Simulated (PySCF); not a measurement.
# Dy(CN)3: forces at shaken geometries

Aim: move all atoms of relaxed Dy(CN)3 at random and read energies and forces. The structure is generated, not taken from experiment.

Method: PBE0, Dy lcecp-1-SVP with ECP55, C def2-SVP, N def2-SVP; scalar-relativistic core potentials, no spin–orbit coupling; program: PySCF 2.14.0.

3 further runs of the same task are left out: 2 for a known fault of the program, 1 that didn't finish.

### 1 Where the work starts

7 atoms, charge 0, spin multiplicity 1.

Bond lengths: Dy1–C2 2.345 Å, Dy1–C4 2.345 Å, Dy1–C6 2.345 Å, C2–N3 1.166 Å, C4–N5 1.166 Å, C6–N7 1.166 Å. Angles: C2–Dy1–C4 120.0°, C2–Dy1–C6 120.0°, C4–Dy1–C6 120.0°, Dy1–C2–N3 180.0°, Dy1–C4–N5 180.0°, Dy1–C6–N7 180.0°.

As a file:

```
Dy    0.0000    0.0000    0.0000
C     2.3455    0.0000    0.0000
N     3.5119    0.0000    0.0000
C    -1.1727    2.0312    0.0000
N    -1.7560    3.0414    0.0000
C    -1.1727   -2.0312    0.0000
N    -1.7559   -3.0414    0.0000
```

Formal oxidation states: Dy +3. Each metal's 9 4f electrons lie in its core potential, so multiplicities, spins and levels count the valence alone. An earlier session relaxed this geometry at PBE0, Dy lcecp-1-SVP with ECP55, C def2-SVP, N def2-SVP (singlet, point group D3h).

Its energy there is -315.078247 Eh.

### 2 Atoms moved at random, σ = 0.1 Å

run.py (the lines that set the calculation)

```python
mol = gto.M(atom='''
Dy     0.07382     0.08059    -0.01124
C      2.16795     0.07538    -0.09606
N      3.40090     0.06892     0.06555
C     -0.98089     1.95990    -0.02493
N     -1.74612     2.99717     0.01690
C     -1.23973    -2.03003    -0.03904
N     -1.67594    -3.15194     0.08883''',
    basis={'Dy': 'lcecp-1-SVP', 'C': 'def2-SVP', 'N': 'def2-SVP'},
    ecp={'Dy': 'lcecp-1-SVP'},
    charge=0, spin=0)
mf = dft.RKS(mol, xc='PBE0')
mf.grids.atom_grid = (50, 194)  # f atoms: unpruned, at least (60, 302)
mf = mf.density_fit()  # fitting sets: Dy AutoAux, C def2-universal-JKFIT, N def2-universal-JKFIT
mf.conv_tol = 1e-08; mf.max_cycle = 55
mf.kernel(dm0)  # dm0: the density of the relaxed state
```

Run with:

```
$ OMP_NUM_THREADS=2 python run.py
```

Log:

```text
init E= -314.760699975468
  HOMO = -0.453317864785053  LUMO = -0.237074150653991  gap/eV = 5.88429
cycle= 1 E= -314.992109963685  delta_E= -0.231  |g|= 0.229  |ddm|= 0.799
  HOMO = -0.300315052698197  LUMO = -0.11966436875981  gap/eV = 4.91576
cycle= 2 E= -314.966894420573  delta_E= 0.0252  |g|= 0.413  |ddm|= 0.518
  HOMO = -0.323704652028188  LUMO = -0.127301037459683  gap/eV = 5.34441
cycle= 3 E= -315.001450467793  delta_E= -0.0346  |g|= 0.163  |ddm|= 0.355
  HOMO = -0.334317621690821  LUMO = -0.128397114417785  gap/eV = 5.60338
cycle= 4 E= -315.007491056307  delta_E= -0.00604  |g|= 0.0345  |ddm|= 0.129
  HOMO = -0.333318082653607  LUMO = -0.130836834687017  gap/eV = 5.50980
cycle= 5 E= -315.00768255312  delta_E= -0.000191  |g|= 0.0245  |ddm|= 0.0406
  HOMO = -0.333112568032075  LUMO = -0.131428336650855  gap/eV = 5.48811
cycle= 6 E= -315.007817807421  delta_E= -0.000135  |g|= 0.00408  |ddm|= 0.0185
  HOMO = -0.333422598267  LUMO = -0.130984375192355  gap/eV = 5.50862
cycle= 7 E= -315.007818952606  delta_E= -1.15e-06  |g|= 0.00435  |ddm|= 0.00663
  HOMO = -0.333336743297238  LUMO = -0.130973823913952  gap/eV = 5.50658
cycle= 8 E= -315.007823295718  delta_E= -4.34e-06  |g|= 0.000423  |ddm|= 0.00309
  HOMO = -0.333326240744515  LUMO = -0.130989006231359  gap/eV = 5.50588
cycle= 9 E= -315.007823347844  delta_E= -5.21e-08  |g|= 8.69e-05  |ddm|= 0.000512
  HOMO = -0.333330819957115  LUMO = -0.130989165200268  gap/eV = 5.50600
cycle= 10 E= -315.007823350259  delta_E= -2.42e-09  |g|= 2.03e-05  |ddm|= 0.000138
  HOMO = -0.333325461046516  LUMO = -0.130988330428122  gap/eV = 5.50587
Extra cycle  E= -315.007823350228  delta_E= 3.06e-11  |g|= 2.61e-05  |ddm|= 4.96e-05
converged SCF energy = -315.007823350228
```

Run time: 5.9 s. Hardware: 2 threads of Intel Xeon Platinum 8488C (Sapphire Rapids), shared host.

Read off: E = -315.007823 Eh (+1.916 eV from the relaxed state), HOMO -9.07 eV, LUMO -3.56 eV, Mulliken charge on Dy1 +1.24 e, largest force component 11.390 eV/Å. 

```
atom      Fx      Fy  Fz (eV/Å)
 Dy1  -3.569  -3.429      0.218
  C2  11.390   0.025      0.724
  N3  -7.133   0.030     -0.922
  C4  -7.271  10.666      0.288
  N5   5.973  -8.103     -0.323
  C6  -0.989  -3.495      0.532
  N7   1.598   4.306     -0.517
```

### 3 Atoms moved at random, σ = 0.06 Å

run.py (the lines that set the calculation)

```python
mol = gto.M(atom='''
Dy     0.04760     0.02680     0.03912
C      2.31245     0.04295     0.00995
N      3.55870    -0.06429    -0.02451
C     -1.18356     1.99277    -0.00164
N     -1.73506     3.07421     0.05294
C     -1.18067    -2.03479    -0.04217
N     -1.81947    -3.03765    -0.03368''',
    basis={'Dy': 'lcecp-1-SVP', 'C': 'def2-SVP', 'N': 'def2-SVP'},
    ecp={'Dy': 'lcecp-1-SVP'},
    charge=0, spin=0)
mf = dft.RKS(mol, xc='PBE0')
mf.grids.atom_grid = (50, 194)  # f atoms: unpruned, at least (60, 302)
mf = mf.density_fit()  # fitting sets: Dy AutoAux, C def2-universal-JKFIT, N def2-universal-JKFIT
mf.conv_tol = 1e-08; mf.max_cycle = 55
mf.kernel(dm0)  # dm0: the density of the relaxed state
```

Run with:

```
$ OMP_NUM_THREADS=2 python run.py
```

Log:

```text
init E= -314.897484399562
  HOMO = -0.406239171061899  LUMO = -0.186858014844253  gap/eV = 5.96967
cycle= 1 E= -315.052817077788  delta_E= -0.155  |g|= 0.109  |ddm|= 0.37
  HOMO = -0.338580359529513  LUMO = -0.134773162902592  gap/eV = 5.54588
cycle= 2 E= -315.053685495016  delta_E= -0.000868  |g|=  0.1  |ddm|= 0.221
  HOMO = -0.353577697918934  LUMO = -0.133760566516245  gap/eV = 5.98153
cycle= 3 E= -315.056291413915  delta_E= -0.00261  |g|= 0.0383  |ddm|= 0.117
  HOMO = -0.354971235835847  LUMO = -0.134395815632552  gap/eV = 6.00216
cycle= 4 E= -315.056573747511  delta_E= -0.000282  |g|= 0.0144  |ddm|= 0.0326
  HOMO = -0.355096065423994  LUMO = -0.135697927561017  gap/eV = 5.97013
cycle= 5 E= -315.056624086151  delta_E= -5.03e-05  |g|= 0.00252  |ddm|= 0.0137
  HOMO = -0.355015248867833  LUMO = -0.135681311105636  gap/eV = 5.96838
cycle= 6 E= -315.056623208687  delta_E= 8.77e-07  |g|= 0.00333  |ddm|= 0.00384
  HOMO = -0.355045407136882  LUMO = -0.135504708340696  gap/eV = 5.97401
cycle= 7 E= -315.056625850872  delta_E= -2.64e-06  |g|= 0.000362  |ddm|= 0.00249
  HOMO = -0.355031792375001  LUMO = -0.135537614958021  gap/eV = 5.97274
cycle= 8 E= -315.056625847612  delta_E= 3.26e-09  |g|= 0.000417  |ddm|= 0.000544
  HOMO = -0.355026479516734  LUMO = -0.135529621170827  gap/eV = 5.97281
cycle= 9 E= -315.056625887749  delta_E= -4.01e-08  |g|= 5.55e-05  |ddm|= 0.000297
  HOMO = -0.355037701756605  LUMO = -0.135527675615018  gap/eV = 5.97317
cycle= 10 E= -315.056625888604  delta_E= -8.55e-10  |g|= 1.24e-05  |ddm|= 6.63e-05
  HOMO = -0.355031736449021  LUMO = -0.135528515699867  gap/eV = 5.97299
Extra cycle  E= -315.05662588858  delta_E= 2.34e-11  |g|= 1.62e-05  |ddm|= 2.97e-05
converged SCF energy = -315.05662588858
```

Run time: 6.4 s. Hardware: 2 threads of Intel Xeon Platinum 8488C (Sapphire Rapids), shared host.

It gives: E = -315.056626 Eh (+0.588 eV from the relaxed state), HOMO -9.66 eV, LUMO -3.69 eV, Mulliken charge on Dy1 +1.39 e, largest force component 8.802 eV/Å. 

```
atom      Fx      Fy  Fz (eV/Å)
 Dy1  -1.260  -0.727     -0.005
  C2   8.802  -0.666     -0.241
  N3  -7.801   0.688      0.221
  C4  -2.312   4.785      0.239
  N5   2.253  -4.501     -0.237
  C6  -1.059  -1.737      0.052
  N7   1.376   2.159     -0.028
```

### 4 Atoms moved at random, σ = 0.15 Å

run.py (the lines that set the calculation)

```python
mol = gto.M(atom='''
Dy     0.04239    -0.17321     0.00351
C      2.12995     0.04524     0.06071
N      3.63054    -0.05468     0.14595
C     -1.18918     2.03960     0.04204
N     -1.73550     3.09289    -0.30346
C     -1.02704    -2.00891     0.00068
N     -1.85115    -2.94093     0.05056''',
    basis={'Dy': 'lcecp-1-SVP', 'C': 'def2-SVP', 'N': 'def2-SVP'},
    ecp={'Dy': 'lcecp-1-SVP'},
    charge=0, spin=0)
mf = dft.RKS(mol, xc='PBE0')
mf.grids.atom_grid = (50, 194)  # f atoms: unpruned, at least (60, 302)
mf = mf.density_fit()  # fitting sets: Dy AutoAux, C def2-universal-JKFIT, N def2-universal-JKFIT
mf.conv_tol = 1e-08; mf.max_cycle = 55
mf.kernel(dm0)  # dm0: the density of the relaxed state
```

Run with:

```
$ OMP_NUM_THREADS=2 python run.py
```

Log:

```text
init E= -314.270786300013
  HOMO = -0.543699955058138  LUMO = -0.404868053127873  gap/eV = 3.77781
cycle= 1 E= -314.827985242268  delta_E= -0.557  |g|= 0.442  |ddm|= 1.18
  HOMO = -0.259536936291543  LUMO = -0.125012777920549  gap/eV = 3.66059
cycle= 2 E= -314.79511114857  delta_E= 0.0329  |g|= 0.594  |ddm|= 0.992
  HOMO = -0.316408124651954  LUMO = -0.145665962557856  gap/eV = 4.64613
cycle= 3 E= -314.867110531065  delta_E= -0.072  |g|= 0.309  |ddm|= 0.62
  HOMO = -0.324926359245469  LUMO = -0.152959249080388  gap/eV = 4.67946
cycle= 4 E= -314.887765609837  delta_E= -0.0207  |g|= 0.0838  |ddm|= 0.243
  HOMO = -0.324388255928929  LUMO = -0.156015389910968  gap/eV = 4.58166
cycle= 5 E= -314.887650444735  delta_E= 0.000115  |g|= 0.0861  |ddm|= 0.0926
  HOMO = -0.324760325864369  LUMO = -0.155789780868089  gap/eV = 4.59792
cycle= 6 E= -314.889417033171  delta_E= -0.00177  |g|= 0.0145  |ddm|= 0.0635
  HOMO = -0.325012792084494  LUMO = -0.155477999125707  gap/eV = 4.61328
cycle= 7 E= -314.889444584501  delta_E= -2.76e-05  |g|= 0.0114  |ddm|= 0.0155
  HOMO = -0.324721140319233  LUMO = -0.155612832825802  gap/eV = 4.60167
cycle= 8 E= -314.889474491552  delta_E= -2.99e-05  |g|= 0.000958  |ddm|= 0.00789
  HOMO = -0.324818457261531  LUMO = -0.155591930417113  gap/eV = 4.60489
cycle= 9 E= -314.889474777057  delta_E= -2.86e-07  |g|= 0.000264  |ddm|= 0.00126
  HOMO = -0.32478278400119  LUMO = -0.155619408459383  gap/eV = 4.60317
cycle= 10 E= -314.889474802884  delta_E= -2.58e-08  |g|= 8.09e-05  |ddm|= 0.000459
  HOMO = -0.324789068676964  LUMO = -0.155605353663394  gap/eV = 4.60372
cycle= 11 E= -314.889474805638  delta_E= -2.75e-09  |g|= 1.89e-05  |ddm|= 0.000138
  HOMO = -0.324787429484543  LUMO = -0.15560766169944  gap/eV = 4.60362
Extra cycle  E= -314.889474805129  delta_E= 5.09e-10  |g|= 5.59e-05  |ddm|= 5.82e-05
converged SCF energy = -314.889474805129
```

It took 6.1 s on 2 threads of Intel Xeon Platinum 8488C (Sapphire Rapids), shared host.

Result: E = -314.889475 Eh (+5.137 eV from the relaxed state), HOMO -8.84 eV, LUMO -4.23 eV, Mulliken charge on Dy1 +1.22 e, largest force component 18.596 eV/Å. 

```
atom       Fx      Fy  Fz (eV/Å)
 Dy1   -2.916   4.389     -0.060
  C2   18.596  -0.906      0.937
  N3  -14.610   0.999     -0.827
  C4   -2.380   4.497     -2.009
  N5    2.962  -5.704      1.952
  C6   -6.477  -8.768      0.303
  N7    4.824   5.494     -0.296
```

### 5 Results

| σ (Å) | energy rise (eV) | harmonic estimate −½ F·u (eV) | largest force component (eV/Å) |
| --- | --- | --- | --- |
| 0.1 | 1.916 | 2.001 | 11.39 |
| 0.06 | 0.588 | 0.577 | 8.80 |
| 0.15 | 5.137 | 4.339 | 18.60 |

Every displacement raises the energy. For a harmonic well the rise equals −½ F·u; the two differ by at most 16 % here (a move with σ = 0.15 Å), from anharmonicity, the grid and the small forces left at the relaxed point. The bases are small and lack diffuse functions. Spin–orbit coupling is left out.
